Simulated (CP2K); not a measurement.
**PM6 run of CH7NSn (SMILES C[NH][SnH3])**

Aim: the vertical singlet–triplet gap of CH7NSn at PM6, from 2 runs. The job is set up through an ASE script.

Program for the calculation: CP2K 2026.2.

2 further runs of the same task are left out: 2 set aside as unsound or not needed.

### 1 The structure to begin with

CH7NSn has 10 atoms, charge 0, and is taken as a singlet. SMILES: `C[NH][SnH3]`. The coordinates come from a PBE0-D4/def2-TZVP relaxation.

Bond lengths: C1–N2 1.451 Å, N2–Sn3 2.028 Å, C1–H4 1.095 Å, C1–H5 1.094 Å, C1–H6 1.101 Å, N2–H7 1.011 Å, Sn3–H8 1.705 Å, Sn3–H9 1.706 Å, Sn3–H10 1.718 Å. Some angles: C1–N2–Sn3 118.3°, C1–N2–H7 111.0°, Sn3–N2–H7 112.3°, N2–C1–H4 110.3°, N2–C1–H5 109.7°, N2–C1–H6 115.2°, N2–Sn3–H8 106.4°, N2–Sn3–H9 105.8°, N2–Sn3–H10 112.2°, H4–C1–H5 106.6°.

### 2 Energy and forces at PM6

molecule.xyz

```xyz
10

C     -0.898400     0.758000    -0.879200
N     -0.343000    -0.532900    -0.516500
Sn     0.897300    -0.629400     1.085100
H     -1.664200     0.637600    -1.652700
H     -1.396800     1.201100    -0.011700
H     -0.168200     1.494600    -1.247500
H      0.037300    -1.004000    -1.326200
H      1.451700    -2.239000     1.169900
H     -0.052600    -0.195500     2.433700
H      2.220200     0.458400     0.948000
```

calc.py

```python
import numpy as np
from ase.io import read
from ase.calculators.cp2k import CP2K

atoms = read("molecule.xyz")
atoms.set_cell([19.9, 19.7, 20.1])
atoms.center()
inp = """
&FORCE_EVAL
  METHOD QUICKSTEP
  &DFT
    # Quickstep
    &QS
      METHOD PM6
      EPS_DEFAULT 1.0E-10
      &SE
        &COULOMB
          CUTOFF [angstrom] 50
          RC_RANGE [angstrom] 0
        &END COULOMB
        &EXCHANGE
          CUTOFF [angstrom] 50
          RC_RANGE [angstrom] 0
        &END EXCHANGE
      &END SE
    &END QS
    &POISSON
      PERIODIC NONE
      POISSON_SOLVER ANALYTIC
    &END POISSON
    &SCF
      SCF_GUESS ATOMIC
      EPS_SCF 1.0E-07
      MAX_SCF 80
      ADDED_MOS 8
      &DIAGONALIZATION
        ALGORITHM STANDARD
      &END DIAGONALIZATION
      &MIXING
        METHOD DIRECT_P_MIXING
        ALPHA 0.4
      &END MIXING
    &END SCF
    # extra output
    &PRINT
      &MOMENTS
        PERIODIC F
        REFERENCE COM
        MAX_MOMENT 1
      &END MOMENTS
      &MO ON
        ENERGIES T
        OCCUPATION_NUMBERS T
        NDIGITS 6
        &EACH
          QS_SCF 0
        &END EACH
        ADD_LAST NUMERIC
      &END MO
      &HIRSHFELD OFF
      &END HIRSHFELD
    &END PRINT
  &END DFT
  # atoms, cell and kinds
  &SUBSYS
  &END SUBSYS
&END FORCE_EVAL
"""
calculator = CP2K(command="cp2k.psmp -s", label="run", inp=inp, basis_set=None, basis_set_file=None, potential_file=None, pseudo_potential=None, xc=None, cutoff=None, max_scf=None, charge=None, uks=False,
            force_eval_method=None, print_level="LOW", poisson_solver=None, stress_tensor=False)
atoms.calc = calculator
print("E / eV:", round(atoms.get_potential_energy(), 6))
forces = atoms.get_forces()
print(np.array2string(forces, precision=5, suppress_small=True))
print("largest force / (eV/A): %.4f" % np.linalg.norm(forces, axis=1).max())
```

Started as:

```
$ OMP_NUM_THREADS=1 python calc.py
```

Standard output:

```text
E / eV: -469.371073
[[ 0.01812  0.85693 -0.12219]
 [ 0.36145 -1.13287  0.46986]
 [ 0.42379  0.24699  0.5667 ]
 [-0.19825 -0.05104 -0.21674]
 [-0.20117  0.16243  0.21998]
 [ 0.05784  0.10877 -0.08153]
 [ 0.03246 -0.0524  -0.32599]
 [-0.16169  0.17003 -0.12817]
 [ 0.03362 -0.08294 -0.23737]
 [-0.36617 -0.2259  -0.14455]]
largest force / (eV/A): 1.2786
```

run.out:

```text
CP2K| version string:                                       CP2K version 2026.2
 CP2K| Input file name                                                   run.inp

 GLOBAL| Basis set file name                                           BASIS_SET
 GLOBAL| Potential file name                                           POTENTIAL
 GLOBAL| Coordinate file name                                      __STD_INPUT__
 GLOBAL| Method name                                                        CP2K
 GLOBAL| Project name                                                        run
 GLOBAL| Run type                                                   ENERGY_FORCE
 GLOBAL| FFT library                                                       FFTW3
 GLOBAL| Diagonalization library                                       ScaLAPACK
 GLOBAL| Global print level                                                  LOW
 GLOBAL| Total number of message passing processes                             1
 GLOBAL| Number of threads for this process                                    1
 GLOBAL| CPU model name                                                  UNKNOWN

 GENERATE|  Preliminary Number of Bonds generated:                             0
 GENERATE|  Achieved consistency in connectivity generation.

 *** WARNING in qs_kind_types.F:2264 :: Information provided in the input ***
 *** file regarding BASIS for KIND <C> will be ignored!                   ***

 *** WARNING in qs_kind_types.F:2264 :: Information provided in the input ***
 *** file regarding BASIS for KIND <N> will be ignored!                   ***

 *** WARNING in qs_kind_types.F:2264 :: Information provided in the input ***
 *** file regarding BASIS for KIND <Sn> will be ignored!                  ***

 *** WARNING in qs_kind_types.F:2264 :: Information provided in the input ***
 *** file regarding BASIS for KIND <H> will be ignored!                   ***

                                   2008 - 2015

 SEMIEMPIRICAL|                             Coulomb Integral cutoff/taper values
 SEMIEMPIRICAL| Cutoff [a.u.]                                             94.486
 SEMIEMPIRICAL| Taper  [a.u.]                                             94.486
 SEMIEMPIRICAL| Range  [a.u.]                                              0.000

 SEMIEMPIRICAL|                            Exchange Integral cutoff/taper values
 SEMIEMPIRICAL| Cutoff [a.u.]                                             94.486
 SEMIEMPIRICAL| Taper  [a.u.]                                             94.486
 SEMIEMPIRICAL| Range  [a.u.]                                              0.000

 TOTAL NUMBERS AND MAXIMUM NUMBERS

  Total number of            - Atomic kinds:                                   4
                             - Atoms:                                         10
                             - Shell sets:                                    13
                             - Shells:                                        13
                             - Primitive Cartesian functions:                 78
                             - Cartesian basis functions:                     19
                             - Spherical basis functions:                     19

  Maximum angular momentum of the orbital basis functions:                     1

 SCF PARAMETERS         Density guess:                                    ATOMIC
                        --------------------------------------------------------
                        max_scf:                                              80
                        max_scf_history:                                       0
                        max_diis:                                              4
                        --------------------------------------------------------
                        eps_scf:                                        1.00E-07
                        eps_scf_history:                                0.00E+00
                        eps_diis:                                       1.00E-01
                        eps_eigval:                                     1.00E-05
                        --------------------------------------------------------
                        level_shift [a.u.]:                             0.000000
                        added MOs                                         8    0
                        --------------------------------------------------------
                        Mixing method:                           DIRECT_P_MIXING
                        --------------------------------------------------------
                        No outer SCF

 Extrapolation method: initial_guess

 Number of electrons:                                                         20
 Number of occupied orbitals:                                                 10
 Number of molecular orbitals:                                                18

 Number of orbital functions:                                                 19
 Number of independent orbital functions:                                     19

 SCF WAVEFUNCTION OPTIMIZATION

  Step     Update method      Time    Convergence         Total energy    Change
  ------------------------------------------------------------------------------
     1 P_Mix/Diag. 0.40E+00    0.0     0.77392541       -11.8730563143 -1.19E+01
     2 P_Mix/Diag. 0.40E+00    0.0     0.47248761       -13.6406138555 -1.77E+00
     3 P_Mix/Diag. 0.40E+00    0.0     0.28682530       -14.9417579003 -1.30E+00
     4 P_Mix/Diag. 0.40E+00    0.0     0.17387707       -15.8117196583 -8.70E-01
     5 P_Mix/Diag. 0.40E+00    0.0     0.10539462       -16.3667788948 -5.55E-01
     6 P_Mix/Diag. 0.40E+00    0.0     0.06391711       -16.7121250020 -3.45E-01
     7 DIIS/Diag.  0.30E-02    0.0     0.04405775       -16.9239538572 -2.12E-01
     8 DIIS/Diag.  0.39E-03    0.0     0.00341568       -17.2490678217 -3.25E-01
     9 DIIS/Diag.  0.91E-03    0.0     0.00625180       -17.2490603705  7.45E-06
    10 DIIS/Diag.  0.30E-02    0.0     0.00667173       -17.2490047808  5.56E-05
    11 DIIS/Diag.  0.70E-03    0.0     0.00204529       -17.2490647130 -5.99E-05
    12 DIIS/Diag.  0.70E-04    0.0     0.00016605       -17.2490702166 -5.50E-06
    13 DIIS/Diag.  0.26E-04    0.0     0.00013147       -17.2490702786 -6.20E-08
    14 DIIS/Diag.  0.56E-05    0.0     0.00001752       -17.2490702948 -1.62E-08
    15 DIIS/Diag.  0.20E-05    0.0     0.00000796       -17.2490702953 -4.75E-10
    16 DIIS/Diag.  0.48E-06    0.0     0.00000155       -17.2490702954 -7.73E-11
    17 DIIS/Diag.  0.14E-06    0.0     0.00000020       -17.2490702954 -2.15E-12
    18 DIIS/Diag.  0.93E-07    0.0     0.00000010       -17.2490702954 -1.71E-13
    19 DIIS/Diag.  0.79E-07    0.0     0.00000025       -17.2490702954 -4.97E-14
    20 DIIS/Diag.  0.53E-07    0.0     0.00000013       -17.2490702954 -3.91E-14
    21 DIIS/Diag.  0.46E-07    0.0     0.00000006       -17.2490702954 -3.55E-14

  *** SCF run converged in    21 steps ***

  Core-core repulsion energy [eV]:                           1012.96147210985612
  Core Hamiltonian energy [eV]:                              -732.39242719890535
  Two-electron integral energy [eV]:                        -1499.88023577502304
  Electronic energy [eV]:                                   -1482.33254508641699

  Total energy [eV]:                                         -469.37107297656081

  Atomic reference energy [eV]:                               471.47816131568436
  Heat of formation [kcal/mol]:                                48.59061528022043

 MO| EIGENVALUES AND OCCUPATION NUMBERS
 MO|
 MO|  Index      Eigenvalue [a.u.]        Eigenvalue [eV]             Occupation
 MO|      1              -1.090838             -29.683221               2.000000
 MO|      2              -0.845779             -23.014820               2.000000
 MO|      3              -0.653292             -17.776977               2.000000
 MO|      4              -0.579838             -15.778198               2.000000
 MO|      5              -0.525603             -14.302384               2.000000
 MO|      6              -0.504102             -13.717312               2.000000
 MO|      7              -0.426936             -11.617531               2.000000
 MO|      8              -0.411576             -11.199556               2.000000
 MO|      9              -0.405147             -11.024606               2.000000
 MO|     10              -0.308010              -8.381368               2.000000
 MO|     11               0.057004               1.551168               0.000000
 MO|     12               0.108501               2.952465               0.000000
 MO|     13               0.144910               3.943208               0.000000
 MO|     14               0.150320               4.090411               0.000000
 MO|     15               0.189028               5.143723               0.000000
 MO|     16               0.212574               5.784427               0.000000
 MO|     17               0.217946               5.930623               0.000000
 MO|     18               0.245430               6.678477               0.000000
 MO| Sum:                                                              20.000000
 MO| E(Fermi):           -0.308010 a.u.         -8.381368 eV
 MO| Band gap:            0.365014 a.u.          9.932536 eV

 SE_DIPOLE| Dipole type                                             non-periodic
 SE_DIPOLE| Moment [a.u.]          -0.61274524      -0.32214321      -0.08326737
 SE_DIPOLE| Moment [Debye]         -1.55744289      -0.81880630      -0.21164451
 SE_DIPOLE| Derivative [a.u.]       0.00000000       0.00000000       0.00000000

 ENERGY| Total FORCE_EVAL ( QS ) energy [hartree]            -17.249070295389306

 -------------------------------------------------------------------------------
 -                                                                             -
 -                                T I M I N G                                  -
 -                                                                             -
 -------------------------------------------------------------------------------
 SUBROUTINE                       CALLS  ASD         SELF TIME        TOTAL TIME
                                MAXIMUM       AVERAGE  MAXIMUM  AVERAGE  MAXIMUM
 CP2K                                 1  1.0    0.061    0.061    0.116    0.116
 qs_forces                            1  2.0    0.000    0.000    0.040    0.040
 qs_energies                          1  3.0    0.000    0.000    0.038    0.038
 scf_env_do_scf                       1  4.0    0.000    0.000    0.036    0.036
 scf_env_do_scf_inner_loop           21  5.0    0.001    0.001    0.036    0.036
 qs_scf_new_mos                      21  6.0    0.000    0.000    0.025    0.025
 calculate_dm_sparse                 21  7.0    0.000    0.000    0.016    0.016
 cp_dbcsr_plus_fm_fm_t               21  8.0    0.000    0.000    0.016    0.016
 dbcsr_multiply_generic              21  9.0    0.001    0.001    0.012    0.012
 rebuild_ks_matrix                   22  6.9    0.000    0.000    0.009    0.009
 build_se_fock_matrix                22  7.9    0.000    0.000    0.009    0.009
 qs_ks_update_qs_env                 21  6.0    0.000    0.000    0.008    0.008
 read_input                           1  2.0    0.005    0.005    0.008    0.008
 build_fock_matrix_coulomb           22  8.9    0.002    0.002    0.006    0.006
 make_m2s                            42 10.0    0.000    0.000    0.006    0.006
 -------------------------------------------------------------------------------

 -------------------------------------------------------------------------------
```

Wall time 1.2 s (1 thread of Arm Neoverse N1, shared host); peak memory 0.14 GiB.

(Continued in part 2 of 2.)
